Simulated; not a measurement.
**Ag3SnSe: a trial structure relaxed**

Where does this trial cell of Ag3SnSe go when cell and atoms are let free?

Program: an electronic-structure code. Level of theory: DFT PBE, scalar-relativistic, plane waves, PAW. These are calculated values, not measurements.

1 further run of the same task is left out (it didn't finish).

### 1 The structure to begin with

Symmetry: Pm-3m, No. 221, cubic system. The conventional cell has a = 4.898 Å, b = 4.898 Å, c = 4.898 Å, α = 90.00°, β = 90.00°, γ = 90.00°. Ag (site symmetry 4/mmm) has 2 Sn at 2.45 Å and 8 Ag at 3.46 Å and 4 Se at 3.46 Å in its first shell of neighbours. Around Sn (site symmetry m-3m) lie 6 Ag at 2.45 Å. Se (site symmetry m-3m) has 12 Ag at 3.46 Å in its first shell of neighbours.

Structure file:

```cif
data_structure
_symmetry_space_group_name_H-M 'P 1'
_symmetry_Int_Tables_number 1
_cell_length_a 4.8980
_cell_length_b 4.8980
_cell_length_c 4.8980
_cell_angle_alpha 90.000
_cell_angle_beta 90.000
_cell_angle_gamma 90.000
_cell_volume 117.50
loop_
_atom_site_label
_atom_site_type_symbol
_atom_site_fract_x
_atom_site_fract_y
_atom_site_fract_z
_atom_site_occupancy
Ag1 Ag 0.00000 0.50000 0.50000 1
Ag2 Ag 0.50000 0.00000 0.50000 1
Ag3 Ag 0.50000 0.50000 0.00000 1
Sn1 Sn 0.50000 0.50000 0.50000 1
Se1 Se 0.00000 0.00000 0.00000 1
```

The cell is invented: random cell by space group and Wyckoff sites (Pm-3m, No. 221). Its size is a rough estimate.

### 2 A first look at the guess

Input file input.yaml:

```yaml
crystal:
  lattice:
    - [4.89799672, 0.0, 0.0]
    - [0.0, 4.89799672, 0.0]
    - [0.0, 0.0, 4.89799672]
  atoms:
    - { symbol: Ag, position: [0.0, 0.5, 0.5] }
    - { symbol: Ag, position: [0.5, 0.0, 0.5] }
    - { symbol: Ag, position: [0.5, 0.5, 0.0] }
    - { symbol: Sn, position: [0.5, 0.5, 0.5] }
    - { symbol: Se, position: [0.0, 0.0, 0.0] }
basis:
  ecutwfc: 420
kpoints:
  mp_grid: { grid: [4, 4, 4] }
hamiltonian:
  xc: pbe
scf:
  occupations: { method: gaussian, width: 0.1 }
  lower_state_search: "off"
output:
  forces: true
  stress: true
  eigenvalues: true
```

The run is started by

```sh
$ dft run input.yaml --threads 1 --pin off --max-ram 2560MiB --backend cpu --events-out ev --progress --plain --runs-dir out
```

The program printed, cut to the lines that bear on the results:

```text
[...]
SCF converged after 8 iterations
Free energy (F): -34260.587034 eV
[...]
E sigma→0 (E₀):  -34260.573618 eV
Entropy (-TS):   -0.026832 eV (-5.366 meV/atom)
Fermi energy:    10.893202 eV
[...]
--- Forces (eV/Å), atoms counted from 1 ---
  atom   1  Ag     0.00000000    -0.00000000    -0.00000000
  atom   2  Ag     0.00000000    -0.00000000     0.00000000
  atom   3  Ag     0.00000000    -0.00000000     0.00000000
  atom   4  Sn     0.00000000    -0.00000000     0.00000000
  atom   5  Se    -0.00000000     0.00000000    -0.00000000
[...]
--- Stress (GPa, compression-positive) ---
       12.179907       0.000000       0.000000
       -0.000000      12.179907       0.000000
        0.000000       0.000000      12.179907
  P = ⅓ Tr σ = 12.1799 GPa (121.799 kbar)
--- Band table (eV; the first three rows and the last of 10) ---
[...]
```

Wall time 1.9 s (1 thread of Intel Xeon 6975P-C (Granite Rapids), shared host); peak memory 0.51 GiB.

The probe gives pressure 12.2 GPa, largest force 0.00 eV/Å, gap on this mesh none (metal). A cheap, loose relaxation comes first.

### 3 Spin check on a coarse mesh

Changes to input.yaml since step 2:

```diff
@@ -6,5 +6,5 @@
   atoms:
-    - { symbol: Ag, position: [0.0, 0.5, 0.5] }
-    - { symbol: Ag, position: [0.5, 0.0, 0.5] }
-    - { symbol: Ag, position: [0.5, 0.5, 0.0] }
+    - { symbol: Ag, position: [0.0, 0.5, 0.5], spin: 1.0 }
+    - { symbol: Ag, position: [0.5, 0.0, 0.5], spin: 1.0 }
+    - { symbol: Ag, position: [0.5, 0.5, 0.0], spin: 1.0 }
     - { symbol: Sn, position: [0.5, 0.5, 0.5] }
@@ -24 +24,4 @@
   eigenvalues: true
+  populations: true
+magnetization:
+  spin_polarized: true
```

The run is started by

```sh
$ dft run input.yaml --threads 1 --pin off --max-ram 2560MiB --backend cpu --events-out ev --progress --plain --runs-dir out
```

The program printed, cut to the lines that bear on the results:

```text
[...]
SCF converged after 17 iterations
Magnetization: -0.0000 μB (43.5000 up, 43.5000 down)
Absolute magnetization: 0.0000 μB (∫|ρ↑−ρ↓|, with the PAW one-centre terms)
Spin contamination: 0.0000 ħ² per cell (⟨S²⟩ above its minimum at these occupations)
[...]
        0.000000      12.179963       0.000000
        0.000000       0.000000      12.179963
  P = ⅓ Tr σ = 12.1800 GPa (121.800 kbar)
--- Band table (eV; the first three rows and the last of 20) ---
[...]
--- Löwdin populations: 5 sites ---
  site symbol       q [e]    m [muB]
     0     Ag     18.4844     0.0000
     1     Ag     18.4844     0.0000
     2     Ag     18.4844     0.0000
     3     Sn     14.7535    -0.0000
     4     Se     16.5058    -0.0000
  spilling = 0.003304 (of n_electrons = 87.000000)
```

Wall time 6.2 s (1 thread of Intel Xeon 6975P-C (Granite Rapids), shared host); peak memory 0.54 GiB.

Site by site:

| atom | Löwdin electrons |
| --- | --- |
| Ag1 | 18.48 |
| Ag2 | 18.48 |
| Ag3 | 18.48 |
| Sn4 | 14.75 |
| Se5 | 16.51 |

The Löwdin counts miss 0.29 of the 87 electrons, which the atomic orbitals do not span, so they are no charges.

The same cell is solved with trial moments on Ag. The largest site moment that stays is 0.00 μB and the cell's total 0.00 μB. The workflow keeps spin only above 0.25 μB on a site, so the next run goes without spin.

(Continued in part 2 of 3.)
